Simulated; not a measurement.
# r2SCAN/cc-pVDZ run of BeH2 (SMILES [H][Be][H])

Aim: the electronic atomisation energy of BeH2 at r2SCAN/cc-pVDZ, from 3 runs. 

The calculation is run with an electronic-structure code.

51 further runs of the same task are left out: 51 set aside as unsound or not needed.

## Step 1: Starting point

The species is BeH2 (3 atoms), meant as a singlet with charge 0. SMILES: `[H][Be][H]`. The shape comes from GFN2-xTB, which is rough for such elements, and wasn't checked as a minimum.

Bond lengths: Be1–H2 1.279 Å, Be1–H3 1.279 Å. Angles: H2–Be1–H3 179.9°.

## Step 2: A single-point energy at r2SCAN/cc-pVDZ

molecule.yaml

```yaml
basis:
  gaussian:
    orbitals: cc-pVDZ
crystal:
  periodic: [false, false, false]
  atoms:
    - symbol: Be
      position_ang: [-0.000840, -0.000480, -0.000030]
    - symbol: H
      position_ang: [-0.018180, -0.022770, 1.279120]
    - symbol: H
      position_ang: [0.019030, 0.023250, -1.279100]
hamiltonian:
  xc: {name: r2SCAN}
accuracy: high
```

Run with:

```sh
$ dft run molecule.yaml --threads 1 --pin off --max-ram 2610MiB --events-out events.jsonl --progress --plain --runs-dir runs
```

Output:

```text
Warning: RAYON_NUM_THREADS=1 ignored (pool sized by the plan → 1); use --threads N
Functional definition: r2SCAN
  name "r2SCAN"
  parameter k0 = 0.174
  parameter k1 = 0.065
  parameter a1 = 4.9479
  exchange = r2scan_x(k0 = k0, k1 = k1, a1 = a1)
  correlation = r2scan_c
435 factors; integrals over basis functions are off by at most 2.7e-9 eV
mean field evaluation 1: about -431.7334 eV, gradient 1.1e1 eV
mean field evaluation 2: about -432.1575 eV, gradient 3.3e0 eV
mean field evaluation 4: about -432.2038 eV, gradient 1.6e-1 eV
mean field evaluation 8: about -432.2025 eV, gradient 2.1e-3 eV
mean field evaluation 16: about -432.2025 eV, gradient 4.7e-8 eV
mean field -432.20248507 eV, -15.8831483689 hartree, gradient 4.7e-8 eV, S^2 0.000000; 0 other end points of the search recorded, 0 dependent functions left out
reference -432.20248581 eV, -15.8831483962 hartree; 3, 3 occupied and 21, 21 virtual orbitals, 435 factors
Total energy: -432.20248581 eV, -15.8831483962 hartree
```

It took 1.3 s on 1 thread of Arm Neoverse V1, shared host; peak memory 0.093 GiB.

## Step 3: The Be atom, same level

molecule.yaml

```yaml
crystal:
  periodic: [false, false, false]
  atoms:
    - {symbol: Be, position_ang: [0.000000, 0.000000, 0.000000]}
basis:
  gaussian:
    orbitals: cc-pVDZ
magnetization:
  spin_polarized: false
  initial_magnetization: 0
hamiltonian:
  xc: {name: r2SCAN}
accuracy: high
```

Run with:

```sh
$ dft run molecule.yaml --threads 1 --pin off --max-ram 2610MiB --events-out events.jsonl --progress --plain --runs-dir runs
```

Output:

```text
Warning: RAYON_NUM_THREADS=1 ignored (pool sized by the plan → 1); use --threads N
Functional definition: r2SCAN
  name "r2SCAN"
  parameter k0 = 0.174
  parameter k1 = 0.065
  parameter a1 = 4.9479
  exchange = r2scan_x(k0 = k0, k1 = k1, a1 = a1)
  correlation = r2scan_c
93 factors; integrals over basis functions are off by at most 9.6e-10 eV
mean field evaluation 1: about -398.5789 eV, gradient 4.5e-3 eV
mean field evaluation 2: about -398.5793 eV, gradient 2.7e-2 eV
mean field evaluation 4: about -398.5793 eV, gradient 2.2e-5 eV
mean field evaluation 8: about -398.5793 eV, gradient 2.3e-10 eV
mean field -398.57934588 eV, -14.6475207943 hartree, gradient 3.7e-8 eV, S^2 0.000000; 0 other end points of the search recorded, 0 dependent functions left out
reference -398.57934634 eV, -14.6475208111 hartree; 2, 2 occupied and 12, 12 virtual orbitals, 93 factors
Total energy: -398.57934634 eV, -14.6475208111 hartree
```

Run time: 0.73 s. Hardware: 1 thread of Arm Neoverse V1, shared host.

## Step 4: The H atom at the same level

input.yaml

```yaml
crystal:
  periodic: [false, false, false]
  atoms:
    - symbol: H
      position_ang: [0.000000, 0.000000, 0.000000]
basis:
  gaussian: {orbitals: cc-pVDZ}
accuracy: high
hamiltonian: {xc: {name: r2SCAN}}
magnetization: {spin_polarized: true, initial_magnetization: 1}
```

Run with:

```sh
$ dft run input.yaml --threads 1 --pin off --max-ram 2610MiB --events-out events.jsonl --progress --plain --runs-dir runs
```

Output:

```text
Warning: RAYON_NUM_THREADS=1 ignored (pool sized by the plan → 1); use --threads N
Functional definition: r2SCAN
  name "r2SCAN"
  parameter k0 = 0.174
  parameter k1 = 0.065
  parameter a1 = 4.9479
  exchange = r2scan_x(k0 = k0, k1 = k1, a1 = a1)
  correlation = r2scan_c
15 factors; integrals over basis functions are off by at most 4.6e-8 eV
mean field evaluation 1: about -13.5843 eV, gradient 1.7e-3 eV
mean field evaluation 2: about -13.5842 eV, gradient 3.3e-3 eV
mean field evaluation 4: about -13.5842 eV, gradient 2.7e-5 eV
mean field -13.58415338 eV, -0.4992084292 hartree, gradient 6.9e-9 eV, S^2 0.750000; 0 other end points of the search recorded, 0 dependent functions left out
reference -13.58415426 eV, -0.4992084615 hartree; 1, 0 occupied and 4, 5 virtual orbitals, 15 factors
Total energy: -13.58415426 eV, -0.4992084615 hartree
```

Wall time 0.45 s (1 thread of Arm Neoverse V1, shared host).

## Step 5: Results

Level: r2SCAN/cc-pVDZ.

```
                     quantity         value
       molecule: total energy  -15.88315 Eh
        Be atom: total energy  -14.64752 Eh
         H atom: total energy   -0.49921 Eh
                 H atom: ⟨S²⟩         0.750
electronic atomisation energy      6.455 eV
```

What this shows: Taking the molecule apart into free atoms costs 6.45 eV (149 kcal/mol), before zero-point energy and without spin-orbit coupling.
